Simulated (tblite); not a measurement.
# GFN1-xTB run of C2H7GaO (SMILES CC[O][GaH2])

What is the vertical ionisation energy of C2H7GaO at GFN1-xTB? 

The calculation is run with tblite 0.8.0.

9 further runs of the same task are left out: 9 set aside as unsound or not needed.

## 1. The system as given

C2H7GaO: 11 atoms, total charge 0, spin state singlet. SMILES: `CC[O][GaH2]`. The shape is that of a PBE0-D4/def2-TZVP optimisation. This is one conformer, not always the lowest.

Bond lengths: C1–C2 1.512 Å, C2–O3 1.403 Å, O3–Ga4 1.780 Å, C1–H5 1.093 Å, C1–H6 1.094 Å, C1–H7 1.094 Å, C2–H8 1.098 Å, C2–H9 1.098 Å, Ga4–H10 1.561 Å, Ga4–H11 1.557 Å. Some angles: C1–C2–O3 115.5°, C2–O3–Ga4 131.5°, C1–C2–H8 109.3°, C1–C2–H9 109.3°, O3–C2–H8 108.0°, O3–C2–H9 108.0°, C2–C1–H5 110.0°, C2–C1–H6 111.5°, C2–C1–H7 111.5°, O3–Ga4–H10 120.8°.

## 2. Energy and forces at GFN1-xTB

Input file run.py:

```python
"""GFN1-xTB energy and gradient"""
import json
import numpy as np
from tblite.interface import Calculator

symbols = ["C", "C", "O", "Ga", "H", "H", "H", "H", "H", "H", "H"]
numbers = np.array([6, 6, 8, 31, 1, 1, 1, 1, 1, 1, 1])
positions = np.array([  # bohr
    [-0.661404, 2.345150, 0.285160],
    [-1.801098, -0.168942, 1.026121],
    [-0.405913, -2.308867, 0.318419],
    [2.513903, -2.621806, -1.321674],
    [-1.882545, 3.886411, 0.917651],
    [1.198842, 2.615381, 1.144229],
    [-0.447298, 2.504643, -1.764248],
    [-2.058290, -0.224499, 3.084600],
    [-3.694415, -0.335048, 0.192941],
    [3.987889, -0.239239, -2.247073],
    [3.250329, -5.453183, -1.636125],
])

xtb = Calculator("GFN1-xTB", numbers, positions, charge=0, uhf=0)
xtb.set("verbosity", 0)
result = xtb.singlepoint()

print(f"total energy: {result.get('energy'):.8f} Eh")
eps = np.atleast_2d(result.get("orbital-energies")) * 27.211386
occ = np.atleast_2d(result.get("orbital-occupations"))
filled = occ.sum(axis=0) if eps.shape[0] == 1 else occ[0]
homo = np.nonzero(filled > 0.5)[0].max()
print("  MO   occupation   energy/eV")
for i in range(max(0, homo - 4), min(eps.shape[1], homo + 5)):
    print(f"{i + 1:4d} {filled[i]:10.4f} {eps[0, i]:12.4f}")
mu = result.get("dipole") * 2.541746
print(f"|mu|: {np.linalg.norm(mu):.4f} D, components " + " ".join(f"{c:.4f}" for c in mu))
q = result.get("charges")
g = result.get("gradient")
print("atom     charge      dE/dx        dE/dy        dE/dz   (Eh/bohr)")
for i, s in enumerate(symbols):
    print(f"{s:<2}{i + 1:<3} {q[i]:9.4f} {g[i, 0]:12.7f} {g[i, 1]:12.7f} {g[i, 2]:12.7f}")
print(f"gradient norm {np.linalg.norm(g):.6f} Eh/bohr")
out = {k: np.asarray(result.get(k)).tolist() for k in ("energy", "gradient", "charges", "dipole", "orbital-energies", "orbital-occupations")}
out.update(symbols=symbols, positions=(positions * 0.529177210903).tolist())
json.dump(out, open("results.json", "w"))
```

Started as:

```
$ python run.py
```

Log:

```text
total energy: -14.05456596 Eh
  MO   occupation   energy/eV
   8     2.0000     -13.7273
   9     2.0000     -13.6164
  10     2.0000     -12.4183
  11     2.0000     -11.8944
  12     2.0000     -11.8899
  13     0.0000      -4.7770
  14     0.0000      -4.4906
  15     0.0000      -3.7630
  16     0.0000      -3.3333
|mu|: 1.8575 D, components 0.4517 1.7736 -0.3176
atom     charge      dE/dx        dE/dy        dE/dz   (Eh/bohr)
C 1     -0.1015   -0.0025947   -0.0093291    0.0018026
C 2      0.2131    0.0125395    0.0067624   -0.0073692
O 3     -0.5181   -0.0106672   -0.0023298    0.0061251
Ga4      0.4738   -0.0098102    0.0070694    0.0053712
H 5      0.0270    0.0001353    0.0016557   -0.0001376
H 6      0.0371   -0.0001155    0.0015507   -0.0007060
H 7      0.0371    0.0004954    0.0015967    0.0003840
H 8      0.0123    0.0002086   -0.0027718   -0.0039870
H 9      0.0123    0.0036207   -0.0025395    0.0020310
H 10    -0.1028    0.0032146    0.0067181   -0.0021017
H 11    -0.0904    0.0029734   -0.0083827   -0.0014126
gradient norm 0.029716 Eh/bohr
```

Run time: 0.16 s. Hardware: 1 thread of Arm Neoverse V1, shared host.

## 3. The doublet cation: the energy at GFN1-xTB

Input file calc.py:

```python
import json
import numpy as np
from ase.io.zmatrix import parse_zmatrix
from tblite.ase import TBLite
from ase.units import Hartree
from ase.units import Debye

mol = parse_zmatrix("""
C
C 1 1.512427
O 2 1.402736 1 115.53263
Ga 3 1.77989 2 131.46717 1 0.00265
H 1 1.09307 2 109.95174 3 -179.98981
H 1 1.093688 5 107.89476 2 -121.7739
H 1 1.093664 5 107.89648 6 -116.44326
H 2 1.098163 3 107.96532 4 -122.64686
H 2 1.098145 8 106.4417 3 115.70316
H 4 1.561353 3 120.76195 2 -0.00889
H 4 1.557067 10 128.20518 6 -161.50603
""")
start = mol.get_positions()

mol.calc = TBLite(method="GFN1-xTB", charge=1, multiplicity=2, verbosity=0)
print(f"Energy: {mol.get_potential_energy() / Hartree:.6f} Eh")
print(f"Dipole: {np.linalg.norm(mol.get_dipole_moment()) / Debye:.4f} D")
print("Charges:", np.round(mol.get_charges(), 4))
json.dump(dict(energy=mol.get_potential_energy(), forces=mol.get_forces().tolist(), dipole=mol.get_dipole_moment().tolist(), charges=mol.get_charges().tolist(),
               symbols=mol.get_chemical_symbols(), start=start.tolist(), final=mol.positions.tolist()), open("results.json", "w"))
```

Started as:

```
$ python calc.py
```

Log:

```text
Energy: -13.512260 Eh
Dipole: 9.0236 D
Charges: [-0.0877  0.2314 -0.4318  0.6887  0.0851  0.083   0.0829  0.1161  0.1163
  0.0635  0.0523]
```

It took 0.67 s on 1 thread of Arm Neoverse V1, shared host.

## 4. Results

Level: GFN1-xTB.

| quantity | value |
| --- | --- |
| singlet C2H7GaO: total energy | -14.05457 Eh |
| singlet C2H7GaO: dipole moment | 1.86 D |
| singlet C2H7GaO: HOMO energy | -11.89 eV |
| singlet C2H7GaO: LUMO energy | -4.78 eV |
| singlet C2H7GaO: HOMO–LUMO gap | 7.11 eV |
| singlet C2H7GaO: largest force on an atom | 0.825 eV/Å |
| doublet cation: total energy | -13.51226 Eh |
| doublet cation: largest force on an atom | 1.603 eV/Å |
| vertical ionisation energy (to the doublet cation) | 14.757 eV |

**Reading.** The vertical ionisation energy comes to 14.76 eV (340 kcal/mol). The largest force (singlet C2H7GaO) is 0.82 eV/Å: the shape isn't a stationary point for this species at this level. xTB total energies overstate such differences by several eV unless an empirical shift is taken off; none is applied here. Mulliken charges (singlet C2H7GaO) run from -0.52 on O3 to +0.47 on Ga4.
